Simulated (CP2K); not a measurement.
# CH2I2 (SMILES ICI) at revPBE-D3(BJ)/TZV2P-MOLOPT-PBE-GTH (core potential)

What is the vertical singlet–triplet gap of CH2I2 at revPBE-D3(BJ)/TZV2P-MOLOPT-PBE-GTH (core potential)? 

The calculation is run with CP2K 2026.2.

1 further run of the same task is left out (set aside as unsound or not needed).

### 1 The system as given

The species is CH2I2 (5 atoms), meant as a singlet with charge 0. SMILES: `ICI`. The shape is that of a PBE0-D4/def2-TZVP optimisation.

Bond lengths: I1–C2 2.122 Å, C2–I3 2.122 Å, C2–H4 1.084 Å, C2–H5 1.084 Å. Angles: I1–C2–I3 115.2°, I1–C2–H4 107.5°, I1–C2–H5 107.5°, I3–C2–H4 107.5°, I3–C2–H5 107.5°, H4–C2–H5 111.7°.

### 2 The energy at revPBE-D3(BJ)/TZV2P-MOLOPT-PBE-GTH (core potential)

The input, molecule.xyz:

```xyz
5

I     -0.649400    -0.998600     1.624400
C     -0.133200     0.090700    -0.122200
I      1.923900     0.045000    -0.642100
H     -0.403500     1.126400     0.047700
H     -0.688000    -0.337100    -0.949100
```

The input, molecule.inp:

```
&force_eval
    method Quickstep
    &dft
        basis_set_file_name BASIS_MOLOPT_UZH
        potential_file_name POTENTIAL_UZH
        charge 0
        multiplicity 1
        &qs
            method GPW
            eps_default 1.0E-10
        &end qs
        &mgrid
            cutoff 400
            rel_cutoff 50
            ngrids 4
        &end mgrid
        &poisson
            periodic NONE
            poisson_solver MULTIPOLE
        &end poisson
        &scf
            scf_guess ATOMIC
            eps_scf 1.0E-06
            max_scf 50
            &ot ON
                minimizer DIIS
                preconditioner FULL_ALL
            &end ot
            &outer_scf
                eps_scf 1.0E-06
                max_scf 5
            &end outer_scf
        &end scf
        &xc
            &xc_functional
                &pbe
                    parametrization REVPBE
                &end pbe
            &end xc_functional
            &vdw_potential
                potential_type PAIR_POTENTIAL
                &pair_potential
                    type DFTD3(BJ)
                    parameter_file_name dftd3.dat
                    reference_functional revPBE
                    r_cutoff 15
                &end pair_potential
            &end vdw_potential
        &end xc
        &print
            &moments
                periodic F
                reference COM
                max_moment 1
            &end moments
            &mo_cubes
                nlumo 3
                nhomo -1
                write_cube F
            &end mo_cubes
            &hirshfeld OFF
            &end hirshfeld
        &end print
    &end dft
    &subsys
        &cell
            abc [angstrom] 9.6 9.1 9.6
            periodic NONE
        &end cell
        &topology
            coord_file_name molecule.xyz
            coord_file_format XYZ
            &center_coordinates
            &end center_coordinates
        &end topology
        &kind I
            basis_set TZV2P-MOLOPT-PBE-GTH-q7
            potential GTH-PBE-q7
        &end kind
        &kind C
            basis_set TZV2P-MOLOPT-PBE-GTH-q4
            potential GTH-PBE-q4
        &end kind
        &kind H
            basis_set TZV2P-MOLOPT-PBE-GTH-q1
            potential GTH-PBE-q1
        &end kind
    &end subsys
&end force_eval

&global
    project molecule
    run_type ENERGY
    print_level MEDIUM
&end global
```

Started as:

```console
$ OMP_NUM_THREADS=1 cp2k.psmp molecule.inp > molecule.out
```

The program printed:

```text
CP2K| version string:                                       CP2K version 2026.2
 CP2K| Input file name                                              molecule.inp

 GLOBAL| Basis set file name                                    BASIS_MOLOPT_UZH
 GLOBAL| Potential file name                                       POTENTIAL_UZH
 GLOBAL| Coordinate file name                                       molecule.xyz
 GLOBAL| Method name                                                        CP2K
 GLOBAL| Project name                                                   molecule
 GLOBAL| Run type                                                         ENERGY
 GLOBAL| FFT library                                                       FFTW3
 GLOBAL| Diagonalization library                                       ScaLAPACK
 GLOBAL| Global print level                                               MEDIUM
 GLOBAL| Total number of message passing processes                             1
 GLOBAL| Number of threads for this process                                    1
 GLOBAL| CPU model name                     Intel(R) Xeon(R) Processor @ 2.70GHz

 CELL| Volume [angstrom^3]:                                           838.656000
 CELL| Vector a [angstrom]:       9.600     0.000     0.000   |a| =     9.600000
 CELL| Vector b [angstrom]:       0.000     9.100     0.000   |b| =     9.100000
 CELL| Vector c [angstrom]:       0.000     0.000     9.600   |c| =     9.600000
 CELL| Angle (b,c), alpha [degree]:                                    90.000000
 CELL| Angle (a,c), beta  [degree]:                                    90.000000
 CELL| Angle (a,b), gamma [degree]:                                    90.000000
 CELL| Numerically orthorhombic:                                             YES
 CELL| Periodicity                                                          NONE

 GENERATE|  Preliminary Number of Bonds generated:                             0
 GENERATE|  Achieved consistency in connectivity generation.

 PW_GRID| Information for grid number                                          1
 PW_GRID| Cutoff [a.u.]                                                     34.5
 PW_GRID| spherical cutoff:                                                   NO
 PW_GRID|   Bounds   1              0      49                Points:          50
 PW_GRID|   Bounds   2              0      49                Points:          50
 PW_GRID|   Bounds   3              0      49                Points:          50
 PW_GRID| Volume element (a.u.^3)  0.4528E-01     Volume (a.u.^3)      5659.5313
 PW_GRID| Grid span                                                    HALFSPACE

 DFT| Spin restricted Kohn-Sham (RKS) calculation                            RKS
 DFT| Multiplicity                                                             1
 DFT| Number of spin states                                                    1
 DFT| Charge                                                                   0
 DFT| Self-interaction correction (SIC)                                       NO
 DFT| Cutoffs: density                                              1.000000E-10
 DFT|          gradient                                             1.000000E-10
 DFT|          tau                                                  1.000000E-10
 DFT|          cutoff_smoothing_range                               0.000000E+00
 DFT| XC density smoothing                                                  NONE
 DFT| XC derivatives                                                          PW

 FUNCTIONAL| PBE:

 vdW POTENTIAL|                                                   Pair Potential
 vdW POTENTIAL|          DFT-D3 (Version 3.1)
 vdW POTENTIAL|          Potential Form: S. Grimme et al, JCP 132: 154104 (2010)
 vdW POTENTIAL|          BJ Damping: S. Grimme et al, JCC 32: 1456 (2011)
 vdW POTENTIAL|          Cutoff Radius [Bohr]:                             28.35
 vdW POTENTIAL|          s6 Scaling Factor:                               1.0000
 vdW POTENTIAL|          a1 Damping Factor:                               0.5238
 vdW POTENTIAL|          s8 Scaling Factor:                               2.3550
 vdW POTENTIAL|          a2 Damping Factor:                               3.5016
 vdW POTENTIAL|          Cutoff for CN calculation:                   0.1000E-05

 QS| Method:                                                                 GPW
 QS| Density plane wave grid type                        NON-SPHERICAL FULLSPACE
 QS| Number of grid levels:                                                    4
 QS| Density cutoff [a.u.]:                                                200.0
 QS| Multi grid cutoff [a.u.]: 1) grid level                               200.0
 QS|                           2) grid level                                66.7
 QS|                           3) grid level                                22.2
 QS|                           4) grid level                                 7.4
 QS| Grid level progression factor:                                          3.0
 QS| Relative density cutoff [a.u.]:                                        25.0
 QS| Interaction thresholds: eps_pgf_orb:                                1.0E-05
 QS|                         eps_filter_matrix:                          0.0E+00
 QS|                         eps_core_charge:                            1.0E-12
 QS|                         eps_rho_gspace:                             1.0E-10
 QS|                         eps_rho_rspace:                             1.0E-10
 QS|                         eps_gvg_rspace:                             1.0E-05
 QS|                         eps_ppl:                                    1.0E-02
[... 152 lines left out ...]
  Step     Update method      Time    Convergence         Total energy    Change
[... 1 line left out ...]
  Decoupling Energy:                                               0.0048944437
[... 1 line left out ...]
  Decoupling Energy:                                               0.0279388910
[... 1 line left out ...]
  Decoupling Energy:                                               0.0048610340
[... 1 line left out ...]
  Decoupling Energy:                                               0.0012824981
[... 1 line left out ...]
  Decoupling Energy:                                               0.0014063305
[... 1 line left out ...]
  Decoupling Energy:                                               0.0006368293
[... 1 line left out ...]
  Decoupling Energy:                                               0.0005474229
[... 1 line left out ...]
  Decoupling Energy:                                               0.0002797354
[... 1 line left out ...]
  Decoupling Energy:                                               0.0001501124
[... 1 line left out ...]
  Decoupling Energy:                                               0.0000980696
[... 1 line left out ...]
  Decoupling Energy:                                               0.0004492955
[... 1 line left out ...]
  Decoupling Energy:                                               0.0001808939
[... 1 line left out ...]
  Decoupling Energy:                                               0.0001987122
[... 1 line left out ...]
  Decoupling Energy:                                               0.0001229327
[... 1 line left out ...]
  Decoupling Energy:                                               0.0001413000
[... 1 line left out ...]
  Decoupling Energy:                                               0.0001407213
[... 1 line left out ...]
  Decoupling Energy:                                               0.0001388112
[... 1 line left out ...]
  Decoupling Energy:                                               0.0001378302
[... 1 line left out ...]
  Decoupling Energy:                                               0.0001368905
[... 1 line left out ...]
  Decoupling Energy:                                               0.0001381478
[... 1 line left out ...]
  Decoupling Energy:                                               0.0001379014
    21 OT DIIS     0.15E+00    2.8     0.00011134       -29.8282472817 -2.10E-06
  Decoupling Energy:                                               0.0001364111
    22 OT DIIS     0.15E+00    2.8     0.00010681       -29.8282477648 -4.83E-07
  Decoupling Energy:                                               0.0001373347
    23 OT DIIS     0.15E+00    2.6     0.00002784       -29.8282483300 -5.65E-07
  Decoupling Energy:                                               0.0001372102
    24 OT DIIS     0.15E+00    2.6     0.00001754       -29.8282484305 -1.00E-07
  Decoupling Energy:                                               0.0001371797
    25 OT DIIS     0.15E+00    2.6     0.00001141       -29.8282484595 -2.90E-08
  Decoupling Energy:                                               0.0001372009
    26 OT DIIS     0.15E+00    2.5     0.00000694       -29.8282484707 -1.11E-08
  Decoupling Energy:                                               0.0001371971
    27 OT DIIS     0.15E+00    2.6     0.00000402       -29.8282484753 -4.62E-09
  Decoupling Energy:                                               0.0001372075
    28 OT DIIS     0.15E+00    2.5     0.00000455       -29.8282484764 -1.08E-09
  Decoupling Energy:                                               0.0001371998
    29 OT DIIS     0.15E+00    3.5     0.00000220       -29.8282484771 -6.95E-10
  Decoupling Energy:                                               0.0001371729
    30 OT DIIS     0.15E+00    3.1     0.00000260       -29.8282484772 -1.76E-10
  Decoupling Energy:                                               0.0001372020
    31 OT DIIS     0.15E+00    3.2     0.00000115       -29.8282484774 -1.54E-10
  Decoupling Energy:                                               0.0001371957
    32 OT DIIS     0.15E+00    3.4     0.00000054       -29.8282484775 -1.09E-10

  *** SCF run converged in    32 steps ***

  Electronic density on regular grids:        -20.0000000000        0.0000000000
  Core density on regular grids:               19.9999999964       -0.0000000036
  Total charge density on r-space grids:       -0.0000000036
  Total charge density g-space grids:          -0.0000000036

  Overlap energy of the core charge distribution:               0.00000077231167
  Self energy of the core charge distribution:                -65.51088883929737
  Core Hamiltonian energy:                                     14.99669456948293
  Hartree energy:                                              27.67573029922938
  Exchange-correlation energy:                                 -6.97767750581233
  Dispersion energy:                                           -0.01210777342111

  Total energy:                                               -29.82824847750683

  outer SCF iter =    1 RMS gradient =   0.54E-06 energy =        -29.8282484775
  outer SCF loop converged in   1 iterations or   32 steps

 !-----------------------------------------------------------------------------!
                     Mulliken Population Analysis

 #  Atom  Element  Kind  Atomic population                           Net charge
       1     I        1          7.025389                             -0.025389
       2     C        2          4.073479                             -0.073479
       3     I        1          7.022115                             -0.022115
       4     H        3          0.938986                              0.061014
       5     H        3          0.940032                              0.059968
 # Total charge                             20.000000                  0.000000

 !-----------------------------------------------------------------------------!

 ELECTRIC/MAGNETIC MOMENTS
  Reference Point [Bohr]              9.02504166      7.63696486      9.29538580
  Charges
    Electronic=    -20.00000000    Core=    20.00000000    Total=     0.00000000
  Dipoles are based on the traditional operator.
  Dipole moment [Debye]
    X= -0.8137384E+00 Y=  0.6488510E+00 Z= -0.6717871E+00  Total=      1.2387395

  Eigenvalues of the occupied subspace spin            1
 ---------------------------------------------
      -0.71830216     -0.63331730     -0.56797821     -0.42273307
      -0.36527488     -0.34493270     -0.24343303     -0.23708670
      -0.23112822     -0.22442056
 Fermi Energy [eV] :   -6.106794

  Using OT eigensolver for additional unoccupied orbitals spin            1
  Lowest Eigenvalues of the unoccupied subspace spin            1
 -----------------------------------------------------
 WARNING : did not converge in ot_eigensolver
 number of iterations          299  exceeded maximum
 current gradient / target gradient   1.7283992348429564E-004  /    1.0000000000000001E-005
      -0.09265276     -0.04369863      0.04245330

 HOMO - LUMO gap [eV] :    3.585584

 ENERGY| Total FORCE_EVAL ( QS ) energy [hartree]            -29.828248477506829

 MEMORY| Estimated peak process memory [MiB]                                 805

 -------------------------------------------------------------------------------
 ----                             MULTIGRID INFO                            ----
 -------------------------------------------------------------------------------
 count for grid        1:          17013          cutoff [a.u.]          200.00
 count for grid        2:          20238          cutoff [a.u.]           66.67
 count for grid        3:           8972          cutoff [a.u.]           22.22
 count for grid        4:           3822          cutoff [a.u.]            7.41
 total gridlevel count  :          50045

 -------------------------------------------------------------------------------
 -                                                                             -
 -                                T I M I N G                                  -
 -                                                                             -
 -------------------------------------------------------------------------------
 SUBROUTINE                       CALLS  ASD         SELF TIME        TOTAL TIME
                                MAXIMUM       AVERAGE  MAXIMUM  AVERAGE  MAXIMUM
 CP2K                                 1  1.0    0.040    0.040   88.551   88.551
 qs_energies                          1  2.0    0.000    0.000   87.635   87.635
 scf_env_do_scf                       1  3.0    0.000    0.000   83.623   83.623
 scf_env_do_scf_inner_loop           32  4.0    0.005    0.005   81.545   81.545
 qs_ks_update_qs_env                 33  5.0    0.001    0.001   71.403   71.403
 rebuild_ks_matrix                   32  6.0    0.000    0.000   71.396   71.396
 qs_ks_build_kohn_sham_matrix        32  7.0    0.012    0.012   71.396   71.396
 qs_vxc_create                       32  8.0    0.002    0.002   54.844   54.844
 xc_vxc_pw_create                    32  9.0    0.738    0.738   54.842   54.842
 fft_wrap_pw1pw2                    550 10.3    0.031    0.031   42.444   42.444
 fft_wrap_pw1pw2_200                355 11.8    0.828    0.828   40.998   40.998
 xc_rho_set_and_dset_create          32 10.0    0.676    0.676   35.487   35.487
 xc_pw_derive                       192 11.0    0.007    0.007   26.624   26.624
 xc_functional_eval                  32 11.0    0.001    0.001   20.995   20.995
 pbe_lda_eval                        32 12.0   20.995   20.995   20.995   20.995
 -------------------------------------------------------------------------------

 -------------------------------------------------------------------------------
```

Wall time 90 s (1 thread of Intel Xeon at 2.70GHz, shared host); peak memory 0.78 GiB.

[end of part 1 of 2]
